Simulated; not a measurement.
**Mg3TlF: what a guessed cell relaxes into**

The task: take a trial cell of Mg3TlF to zero force and stress.

Method: DFT PBE, scalar-relativistic, plane waves, PAW.

2 further runs of the same task are left out: 1 that didn't finish, 1 set aside as unsound or not needed.

## (1) The structure to begin with

It takes space group Pm-3m (No. 221, cubic). The conventional cell has a = 4.719 Å, b = 4.719 Å, c = 4.719 Å, α = 90.00°, β = 90.00°, γ = 90.00°. Mg (site symmetry 4/mmm) has 2 F at 2.36 Å as nearest neighbours. Around Tl (site symmetry m-3m) lie 12 Mg at 3.34 Å. Around F (site symmetry m-3m) lie 6 Mg at 2.36 Å.

Structure file:

```
Mg Tl F
1.0
     4.71908    0.00000    0.00000
     0.00000    4.71908    0.00000
     0.00000    0.00000    4.71908
Mg Tl F
3 1 1
Cartesian
  0.0000 2.3595 2.3595
  2.3595 0.0000 2.3595
  2.3595 2.3595 0.0000
  0.0000 0.0000 0.0000
  2.3595 2.3595 2.3595
```

A structure generator made this guess: random cell by space group and Wyckoff sites (Pm-3m, No. 221). Lengths come from tabulated atomic sizes and are only a guess.

## (2) The guess as it stands, on a coarse mesh

Contents of input.yaml:

```yaml
crystal:
  lattice:
    - [4.71908435, 0.0, 0.0]
    - [0.0, 4.71908435, 0.0]
    - [0.0, 0.0, 4.71908435]
  atoms:
    - { symbol: Mg, position: [0.0, 0.5, 0.5] }
    - { symbol: Mg, position: [0.5, 0.0, 0.5] }
    - { symbol: Mg, position: [0.5, 0.5, 0.0] }
    - { symbol: Tl, position: [0.0, 0.0, 0.0] }
    - { symbol: F, position: [0.5, 0.5, 0.5] }
basis:
  ecutwfc: 420
kpoints:
  mp_grid: { grid: [4, 4, 4] }
hamiltonian:
  xc: pbe
scf:
  occupations: { method: gaussian, width: 0.1 }
  lower_state_search: "off"
output:
  forces: true
  stress: true
  eigenvalues: true
```

Command:

```sh
> dft run input.yaml --threads 1 --pin off --max-ram 2048MiB --backend cpu --events-out ev --progress --plain --runs-dir out
```

The program printed, cut to the lines that bear on the results:

```text
Warning: RAYON_NUM_THREADS=1 ignored (pool sized by the plan → 1); use --threads N
[...]
Pseudopotentials: kind: paw
Pseudopotential: Mg, paw, valence charge 10, recommended cutoff 420 eV (normal), Mg.paw
Pseudopotential: Tl, paw, valence charge 13, recommended cutoff 420 eV (normal), Tl.paw
Pseudopotential: F, paw, valence charge 7, recommended cutoff 420 eV (normal), F.paw
Functional definition: PBE
[...]
Crystal: 5 atoms, lattice volume = 105.093 Å³
Basis set: ecut = 420 eV, 2103 PW (Γ), exchange–correlation on 64×64×64 points (8 copies of the dense FFT grid, shifted against one another)
Bands: 30, of which v1, the nominal top of the filled ones, is band 25 counted from 1 (24 counted from 0)
Symmetry: 48 space group operations
Space group: Pm-3m (ITA 221), of the structure as read, at distance tolerance 4.7e-5 Å
k-points: 10 of 64
[...]
SCF iter   1: F=—  HF=-18024.775980 eV  |F-HF|=—  |Δ(HF+E_count)|=         —  Δρ=3.96e-3  dr2=3.69e-2  ethr=1.77e-3  ⟨swp⟩=7.6  Hψ=1419  notcnv=0
[...]
SCF iter   8: F=-18024.767355 eV  HF=-18024.767355 eV  |F-HF|=1.31e-9  |Δ(HF+E_count)|=   6.96e-8  Δρ=2.96e-6  dr2=8.25e-9  ethr=2.00e-10  ⟨swp⟩=7.1  Hψ=1171  notcnv=0
[...]
SCF converged after 8 iterations
Free energy (F): -18024.767355 eV
[...]
E sigma→0 (E₀):  -18024.756973 eV
Entropy (-TS):   -0.020764 eV (-4.153 meV/atom)
Fermi energy:    7.767762 eV
[...]
--- Forces (eV/Å), atoms counted from 1 ---
  atom   1  Mg     0.00000000    -0.00000000    -0.00000000
  atom   2  Mg     0.00000000    -0.00000000    -0.00000000
  atom   3  Mg     0.00000000     0.00000000    -0.00000000
  atom   4  Tl    -0.00000000    -0.00000000    -0.00000000
  atom   5  F      0.00000000    -0.00000000    -0.00000000
[...]
--- Stress (GPa, compression-positive) ---
       -2.240091       0.000000      -0.000000
        0.000000      -2.240091       0.000000
        0.000000       0.000000      -2.240091
  P = ⅓ Tr σ = -2.2401 GPa (-22.401 kbar)
--- Band table (eV; the first three rows and the last of 10) ---
[...]
```

Run time: 1.6 s. Hardware: 1 thread of Arm Neoverse V2, shared host; peak memory 0.32 GiB.

Read-out: pressure -2.2 GPa, largest force 0.00 eV/Å, gap on this mesh none (metal). A guess like this is first relaxed loosely on the coarse mesh.

## (3) Coarse relaxation

input.yaml, as its differences from that of step 2:

```diff
@@ -24 +24,6 @@
   eigenvalues: true
+relax:
+  adjacent_minimum: "off"
+  f_tol: 0.04
+  max_steps: 70
+  cell: { stress_tol: 0.4 }
```

Command:

```sh
> dft run input.yaml --threads 1 --pin off --max-ram 2048MiB --backend cpu --events-out ev --progress --plain --runs-dir out
```

The program printed:

```text
Warning: RAYON_NUM_THREADS=1 ignored (pool sized by the plan → 1); use --threads N
Engine: dft, aarch64-unknown-linux-gnu
Pseudopotentials: kind: paw
Pseudopotential: Mg, paw, valence charge 10, recommended cutoff 420 eV (normal), Mg.paw
Pseudopotential: Tl, paw, valence charge 13, recommended cutoff 420 eV (normal), Tl.paw
Pseudopotential: F, paw, valence charge 7, recommended cutoff 420 eV (normal), F.paw
Functional definition: PBE
  parameter kappa = 0.804
  parameter beta = 0.06672455060314922
  exchange = pbe_x(kappa = kappa, mu = beta*pi^2/3)
  correlation = pbe_c(beta = beta)
Crystal: 5 atoms, lattice volume = 105.093 Å³
Basis set: ecut = 420 eV, 2103 PW (Γ), exchange–correlation on 64×64×64 points (8 copies of the dense FFT grid, shifted against one another)
Bands: 30, of which v1, the nominal top of the filled ones, is band 25 counted from 1 (24 counted from 0)
Symmetry: 48 space group operations
Space group: Pm-3m (ITA 221), of the structure as read, at distance tolerance 4.7e-5 Å
k-points: 10 of 64
Non-local potential: Mg, projectors of the file, l = 0: 3, l = 1: 2, l = 2: 1
Non-local potential: Tl, projectors of the file, l = 0: 2, l = 1: 2, l = 2: 2, l = 3: 1
Non-local potential: F, projectors of the file, l = 0: 2, l = 1: 2, l = 2: 1
PAW form: soft (Blöchl's): semilocal exchange-correlation on the pseudo side does not see the compensation charge
PAW one-centre angular grid: Mg, 110 points (default); XC on 64 Gauss nodes
PAW one-centre angular grid: Tl, 590 points (default); XC on 64 Gauss nodes
PAW one-centre angular grid: F, 110 points (default); XC on 64 Gauss nodes
Initial density: superposition of atomic densities (neutral atoms: chi_scale 0, normalization atom), corrected by the library's trained network
Initial wavefunctions: pseudopotential atomic-orbital guess
Functional: x = pbe(κ = 0.804, μ = 0.2195149727645171), c = pbe(β = 0.06672455060314922)
SCF iter   1: F=—  HF=-18024.775980 eV  |F-HF|=—  |Δ(HF+E_count)|=         —  Δρ=3.96e-3  dr2=3.69e-2  ethr=1.77e-3  ⟨swp⟩=7.6  Hψ=1419  notcnv=0
preconditioner: auto → Kerker (q_TF=auto, 2.411 Å⁻¹)  [metal: Δε(μ)=0.010 eV  Ē_g=10.329 eV  σ=0.100 eV  W_gap=0.06  n_scr=26 (ndim 8)  ℏωp=17.7 eV  f_vac=0.000  D(μ)=4.29/eV (n_scr^D=32)]
SCF iter   2: F=—  HF=-18024.770881 eV  |F-HF|=—  |Δ(HF+E_count)|=   5.10e-3  Δρ=2.24e-3  dr2=1.46e-2  ethr=7.38e-5  ⟨swp⟩=1.3  Hψ=384  notcnv=0
SCF iter   3: F=—  HF=-18024.768302 eV  |F-HF|=—  |Δ(HF+E_count)|=   2.58e-3  Δρ=1.62e-3  dr2=4.93e-3  ethr=2.91e-5  ⟨swp⟩=2.0  Hψ=363  notcnv=0
SCF iter   4: F=—  HF=-18024.766944 eV  |F-HF|=—  |Δ(HF+E_count)|=   1.36e-3  Δρ=2.84e-4  dr2=1.13e-4  ethr=9.86e-6  ⟨swp⟩=2.0  Hψ=367  notcnv=0
SCF iter   5: F=—  HF=-18024.766943 eV  |F-HF|=—  |Δ(HF+E_count)|=   1.14e-6  Δρ=8.29e-5  dr2=1.09e-5  ethr=2.27e-7  ⟨swp⟩=2.1  Hψ=400  notcnv=0
SCF iter   6: F=—  HF=-18024.767356 eV  |F-HF|=—  |Δ(HF+E_count)|=   4.13e-4  Δρ=3.54e-5  dr2=1.67e-6  ethr=2.17e-8  ⟨swp⟩=2.0  Hψ=550  notcnv=0
SCF iter   7: F=—  HF=-18024.767355 eV  |F-HF|=—  |Δ(HF+E_count)|=   7.31e-7  Δρ=1.31e-5  dr2=1.46e-7  ethr=3.34e-9  ⟨swp⟩=2.0  Hψ=548  notcnv=0
SCF iter   8: F=-18024.767355 eV  HF=-18024.767355 eV  |F-HF|=1.32e-9  |Δ(HF+E_count)|=   6.93e-8  Δρ=2.96e-6  dr2=8.23e-9  ethr=2.00e-10  ⟨swp⟩=7.1  Hψ=1162  notcnv=0
SCF 1 converged in 8 iterations: F = -18024.767355 eV  dr2 = 8.23e-9
relax step   1: F+E_penalty+E_count = -18024.76735540 eV  Δ(F+E_penalty+E_count) = +0.000e0 eV  max|allowed force component| = 1.592e-28 eV/Å  Δτ_max = 0.0000 Å  P = -2.240 GPa  Ω = 105.093 Å³  (8 SCF iters, dr2 threshold 1.00e-7 eV, accepted)
Crystal: 5 atoms, lattice volume = 100.355 Å³
Basis set: ecut = 420 eV, 1935 PW (Γ), exchange–correlation on 64×64×64 points (8 copies of the dense FFT grid, shifted against one another)
Initial density: handed on by an earlier stage of this run
Initial wavefunctions: those handed on with the density
iter 1 solved again at ethr=1.68e-4 eV; its pass at ethr=3.10e-3 eV (dr2=8.39e-2 eV) is discarded
SCF iter   1: F=—  HF=-18024.838374 eV  |F-HF|=—  |Δ(HF+E_count)|=         —  Δρ=6.98e-3  dr2=8.39e-2  ethr=1.68e-4  ⟨swp⟩=1.0  Hψ=1471  notcnv=0
preconditioner: auto → Resta (q_TF=auto, 2.429 Å⁻¹)  ε∞=4.0  [insulator: Δε(μ)=0.167 eV  Ē_g=10.445 eV  σ=0.100 eV  W_gap=0.56  n_scr=26 (ndim 8)  ℏωp=18.2 eV  f_vac=0.000  D(μ)=5.15/eV (n_scr^D=56)  ε∞_Penn≈4.0]
SCF iter   2: F=—  HF=-18024.819051 eV  |F-HF|=—  |Δ(HF+E_count)|=   1.93e-2  Δρ=4.15e-3  dr2=1.05e-2  ethr=1.68e-4  ⟨swp⟩=2.0  Hψ=469  notcnv=0
preconditioner: auto → Kerker (q_TF=auto, 2.429 Å⁻¹)  [metal: Δε(μ)=0.016 eV  Ē_g=10.526 eV  σ=0.100 eV  W_gap=0.09  n_scr=26 (ndim 8)  ℏωp=18.2 eV  f_vac=0.000  D(μ)=4.70/eV (n_scr^D=32)]
SCF iter   3: F=—  HF=-18024.816781 eV  |F-HF|=—  |Δ(HF+E_count)|=   2.27e-3  Δρ=1.40e-3  dr2=5.71e-3  ethr=2.09e-5  ⟨swp⟩=2.0  Hψ=466  notcnv=0
SCF iter   4: F=—  HF=-18024.814560 eV  |F-HF|=—  |Δ(HF+E_count)|=   2.22e-3  Δρ=4.06e-4  dr2=1.48e-4  ethr=1.14e-5  ⟨swp⟩=2.0  Hψ=355  notcnv=0
SCF iter   5: F=—  HF=-18024.814704 eV  |F-HF|=—  |Δ(HF+E_count)|=   1.44e-4  Δρ=1.09e-4  dr2=1.58e-5  ethr=2.95e-7  ⟨swp⟩=2.0  Hψ=401  notcnv=0
SCF iter   6: F=—  HF=-18024.814703 eV  |F-HF|=—  |Δ(HF+E_count)|=   9.64e-7  Δρ=2.24e-5  dr2=6.63e-7  ethr=3.16e-8  ⟨swp⟩=2.0  Hψ=401  notcnv=0
SCF iter   7: F=-18024.814703 eV  HF=-18024.814703 eV  |F-HF|=1.79e-8  |Δ(HF+E_count)|=   1.52e-8  Δρ=5.57e-6  dr2=3.09e-8  ethr=1.00e-9  ⟨swp⟩=8.3  Hψ=1236  notcnv=0
SCF 2 converged in 7 iterations: F = -18024.814703 eV  dr2 = 3.09e-8
relax step   2: F+E_penalty+E_count = -18024.81470290 eV  Δ(F+E_penalty+E_count) = -4.735e-2 eV  max|allowed force component| = 1.288e-29 eV/Å  Δτ_max = 0.0000 Å  P = -0.654 GPa  Ω = 100.355 Å³  energy of the carried Pulay correction = +3.947e-3 eV  (7 SCF iters, dr2 threshold 5.00e-7 eV, accepted)
Crystal: 5 atoms, lattice volume = 98.526 Å³
iter 1 solved again at ethr=2.98e-5 eV; its pass at ethr=3.10e-3 eV (dr2=1.49e-2 eV) is discarded
SCF iter   1: F=—  HF=-18024.824052 eV  |F-HF|=—  |Δ(HF+E_count)|=         —  Δρ=2.91e-3  dr2=1.48e-2  ethr=2.98e-5  ⟨swp⟩=1.1  Hψ=1484  notcnv=0
preconditioner: auto → Resta (q_TF=auto, 2.437 Å⁻¹)  ε∞=4.0  [insulator: Δε(μ)=0.164 eV  Ē_g=10.566 eV  σ=0.100 eV  W_gap=0.55  n_scr=26 (ndim 8)  ℏωp=18.3 eV  f_vac=0.000  D(μ)=5.15/eV (n_scr^D=56)  ε∞_Penn≈4.0]
SCF iter   2: F=—  HF=-18024.820637 eV  |F-HF|=—  |Δ(HF+E_count)|=   3.42e-3  Δρ=1.70e-3  dr2=1.85e-3  ethr=2.95e-5  ⟨swp⟩=2.0  Hψ=433  notcnv=0
SCF iter   3: F=—  HF=-18024.820122 eV  |F-HF|=—  |Δ(HF+E_count)|=   5.15e-4  Δρ=5.14e-4  dr2=6.78e-4  ethr=3.69e-6  ⟨swp⟩=2.0  Hψ=394  notcnv=0
SCF iter   4: F=—  HF=-18024.819860 eV  |F-HF|=—  |Δ(HF+E_count)|=   2.63e-4  Δρ=1.17e-4  dr2=1.39e-5  ethr=1.36e-6  ⟨swp⟩=2.0  Hψ=360  notcnv=0
SCF iter   5: F=—  HF=-18024.819907 eV  |F-HF|=—  |Δ(HF+E_count)|=   4.68e-5  Δρ=1.71e-5  dr2=3.07e-7  ethr=1.00e-9  ⟨swp⟩=4.9  Hψ=1630  notcnv=0
SCF iter   6: F=-18024.819907 eV  HF=-18024.819907 eV  |F-HF|=7.97e-9  |Δ(HF+E_count)|=   2.98e-8  Δρ=4.06e-6  dr2=1.10e-8  ethr=6.15e-10  ⟨swp⟩=2.4  Hψ=1024  notcnv=0
SCF 3 converged in 6 iterations: F = -18024.819907 eV  dr2 = 1.10e-8
relax step   3: F+E_penalty+E_count = -18024.81990654 eV  Δ(F+E_penalty+E_count) = -5.204e-3 eV  max|allowed force component| = 6.094e-29 eV/Å  Δτ_max = 0.0000 Å  P = +0.024 GPa  Ω = 98.526 Å³  energy of the carried Pulay correction = +5.521e-3 eV  (6 SCF iters, dr2 threshold 5.00e-7 eV, accepted)
Initial wavefunctions: pseudopotential atomic-orbital guess (no wavefunctions were taken with the density)
iter 1 solved again at ethr=2.01e-8 eV; its pass at ethr=3.10e-3 eV (dr2=1.00e-5 eV) is discarded
SCF iter   1: F=—  HF=-18024.816148 eV  |F-HF|=—  |Δ(HF+E_count)|=         —  Δρ=2.37e-4  dr2=7.69e-6  ethr=2.01e-8  ⟨swp⟩=3.2  Hψ=2251  notcnv=0
preconditioner: auto → Kerker (q_TF=auto, 2.437 Å⁻¹)  [metal: Δε(μ)=0.146 eV  Ē_g=10.585 eV  σ=0.100 eV  W_gap=0.50  n_scr=26 (ndim 8)  ℏωp=18.3 eV  f_vac=0.000  D(μ)=4.95/eV (n_scr^D=32)]
SCF iter   2: F=—  HF=-18024.816191 eV  |F-HF|=—  |Δ(HF+E_count)|=   4.30e-5  Δρ=1.08e-4  dr2=1.96e-6  ethr=1.54e-8  ⟨swp⟩=2.0  Hψ=531  notcnv=0
SCF iter   3: F=—  HF=-18024.816199 eV  |F-HF|=—  |Δ(HF+E_count)|=   8.20e-6  Δρ=3.36e-5  dr2=1.59e-7  ethr=3.93e-9  ⟨swp⟩=2.0  Hψ=397  notcnv=0
SCF iter   4: F=—  HF=-18024.816199 eV  |F-HF|=—  |Δ(HF+E_count)|=   2.03e-7  Δρ=1.96e-6  dr2=5.67e-9  ethr=3.18e-10  ⟨swp⟩=2.0  Hψ=433  notcnv=0
SCF iter   5: F=-18024.816199 eV  HF=-18024.816199 eV  |F-HF|=2.04e-10  |Δ(HF+E_count)|=  5.78e-10  Δρ=9.94e-7  dr2=7.57e-10  ethr=6.40e-12  ⟨swp⟩=5.5  Hψ=1061  notcnv=0
SCF 4 converged in 5 iterations: F = -18024.816199 eV  dr2 = 7.57e-10
relax step   4: F+E_penalty+E_count = -18024.81619916 eV  Δ(F+E_penalty+E_count) = +3.707e-3 eV  max|allowed force component| = 5.483e-29 eV/Å  Δτ_max = 0.0000 Å  P = -0.053 GPa  Ω = 98.526 Å³  stress off target by 5.30e-2 GPa  SCF on the basis re-selected at this cell (its energy is not comparable with the rows above)  (5 SCF iters)
basis re-selected at this cell: Δ(F+E_penalty+E_count) = +3.707e-3 eV, ΔP = -0.077 GPa vs the last step (what re-selecting the basis moved, of the pressure what is left beyond the Pulay correction that the steps carried, after the strain that the cell walked since its last selection, with what the two solves' SCF thresholds leave and, on support functions, any second-order correction that the steps lacked; it is no measure of the basis error at this ecutwfc). This SCF's stress stands 5.30e-2 GPa from its target on what of the cell is left free (relax.cell.stress_tol is 4.00e-1 GPa) and its largest allowed force component is 5.48e-29 eV/Å (relax.f_tol is 4.00e-2 eV/Å): within both
SCF converged after 5 iterations
Free energy (F): -18024.816199 eV
Harris-Foulkes:  -18024.816199 eV  (|F-HF|=2.04e-10)
Internal energy: -18024.791433 eV  (E = F + TS)
E sigma→0 (E₀):  -18024.803816 eV
Entropy (-TS):   -0.024766 eV (-4.953 meV/atom)
Fermi energy:    8.471069 eV
--- Per-component energies (eV) ---
  E_band       = -1082.037298
  E_kinetic    = 768.685079
  E_local      = -6245.295921  (includes V_loc(G=0)·N_el)
  E_nonlocal   = 676.329466
  E_hartree    = 2251.652247
  E_xc         = -396.177030
  E_vxc        = -355.388491  (∫ρ·V_xc dr)
  E_paw        = -11245.456522  (= ΣΔE_a)
  E_vpaw       = -429.674056  (= ΣTr[D̂ρ^β])
  E_aug_tail   = 0.002082  (compensation charges beyond the density's cutoff)
  E_ewald      = -3834.530834
  E_smearing   = -0.024766  (= −TS)
  E_closure    = -0.000000  (closes the sum)
  Σ components = -18024.816199   (vs F -18024.816199, Δ=0.00e0)
--- Forces (eV/Å), atoms counted from 1 ---
  atom   1  Mg    -0.00000000     0.00000000     0.00000000
  atom   2  Mg    -0.00000000    -0.00000000     0.00000000
  atom   3  Mg     0.00000000    -0.00000000     0.00000000
  atom   4  Tl     0.00000000    -0.00000000     0.00000000
  atom   5  F      0.00000000    -0.00000000     0.00000000
  max |Σ_I F_I| component: 3.86e-29 eV/Å
--- Stress (GPa, compression-positive) ---
       -0.052965       0.000000      -0.000000
        0.000000      -0.052965       0.000000
       -0.000000       0.000000      -0.052965
  P = ⅓ Tr σ = -0.0530 GPa (-0.530 kbar)
--- Band table (eV; the first three rows and the last of 10) ---
  k-point 0: bands = ["-68.8188", "-68.8168", "-68.8168", "-35.6037", "-35.6037", "-35.6037", "-35.5569", "-35.5569", "-35.5569", "-35.5562", "-35.5562", "-35.5562", "-18.1464", "-3.2101", "-3.2101", "-3.1681", "-3.1681", "-3.1681", "-0.0734", "-0.0239", "-0.0239", "-0.0239", "7.9319", "7.9319", "7.9319", "8.1615", "8.9577", "8.9577", "14.0036", "14.0036"]
  k-point 1: bands = ["-68.8185", "-68.8170", "-68.8168", "-35.6034", "-35.6034", "-35.6034", "-35.5577", "-35.5570", "-35.5570", "-35.5564", "-35.5564", "-35.5562", "-18.1400", "-3.2067", "-3.1818", "-3.1814", "-3.1814", "-3.1668", "-0.4782", "-0.0032", "-0.0032", "0.7030", "5.1553", "8.1531", "8.1531", "8.9745", "9.3486", "12.0588", "12.0588", "12.0721"]
  k-point 2: bands = ["-68.8181", "-68.8175", "-68.8168", "-35.6031", "-35.6030", "-35.6030", "-35.5585", "-35.5572", "-35.5572", "-35.5565", "-35.5565", "-35.5563", "-18.1335", "-3.2032", "-3.1944", "-3.1944", "-3.1655", "-3.1549", "-0.6296", "0.0176", "0.0176", "1.4704", "3.5555", "8.4454", "8.4454", "9.7307", "10.4849", "10.5411", "11.1313", "11.1313"]
  k-point 9: bands = ["-68.8175", "-68.8175", "-68.8175", "-35.6196", "-35.5948", "-35.5948", "-35.5640", "-35.5640", "-35.5640", "-35.5507", "-35.5507", "-35.5507", "-18.1082", "-3.2342", "-3.2342", "-3.2342", "-3.1096", "-3.1096", "-0.1903", "-0.1903", "-0.1903", "2.3144", "5.6432", "5.6432", "5.6432", "8.3679", "8.3679", "8.3679", "9.5425", "18.2008"]
--- Relaxed structure (3 steps of the walk, 3 accepted, 1 SCFs on fresh bases) ---
  F+E_penalty+E_count = -18024.81619916 eV   max|allowed force component| = 5.483e-29 eV/Å   (the final SCF, on the basis selected at the relaxed cell)
  cell:  # Å, volume = 98.5261 Å³
    - [4.618671627797173, 1.5447563095605952e-33, 2.5679065925163143e-34]
    - [1.5447563095605952e-33, 4.618671627797173, -5.135813185032629e-34]
    - [7.703719777548943e-34, -5.135813185032629e-34, 4.618671627797173]
  atoms:
    - { symbol: Mg, position: [-1.6324607076772865e-35, 0.49999999999999994, 0.49999999999999994] }
    - { symbol: Mg, position: [0.49999999999999994, 8.706457107567485e-35, 0.49999999999999994] }
    - { symbol: Mg, position: [0.49999999999999994, 0.49999999999999994, 2.3942757045806406e-34] }
    - { symbol: Tl, position: [-1.2515532092111293e-34, 5.441535692299165e-36, -5.985689261449281e-35] }
    - { symbol: F, position: [0.49999999999999994, 0.49999999999999994, 0.49999999999999994] }
```

Wall time 6.6 s (1 thread of Arm Neoverse V2, shared host); peak memory 0.33 GiB.

Step by step:

```
step  E - E(step 1) (eV/cell)  largest force component (eV/Å)  pressure (GPa)  volume (Å³)
   1                   0.0000                          0.0000           -2.24       105.09
   2                  -0.0473                          0.0000           -0.65       100.36
   3                  -0.0526                          0.0000            0.02        98.53
   4                  -0.0488                          0.0000           -0.05        98.53
```

Step 1 is the start. Step 4 repeats the geometry before it on a plane-wave basis chosen anew for that cell, so its energy need not be comparable with the rows above.

|  | before | after | change |
| --- | --- | --- | --- |
| a (Å) | 4.719 | 4.619 | -2.1 % |
| b (Å) | 4.719 | 4.619 | -2.1 % |
| c (Å) | 4.719 | 4.619 | -2.1 % |
| volume (Å³/atom) | 21.02 | 19.71 | -6.2 % |
| shortest distance (Å) | 2.360 | 2.309 | -2.1 % |
| space group (0.01 Å) | Pm-3m | Pm-3m | same |

The run keeps the 48 symmetry operations of the start, so it could not have lowered the symmetry.

[end of part 1 of 2]
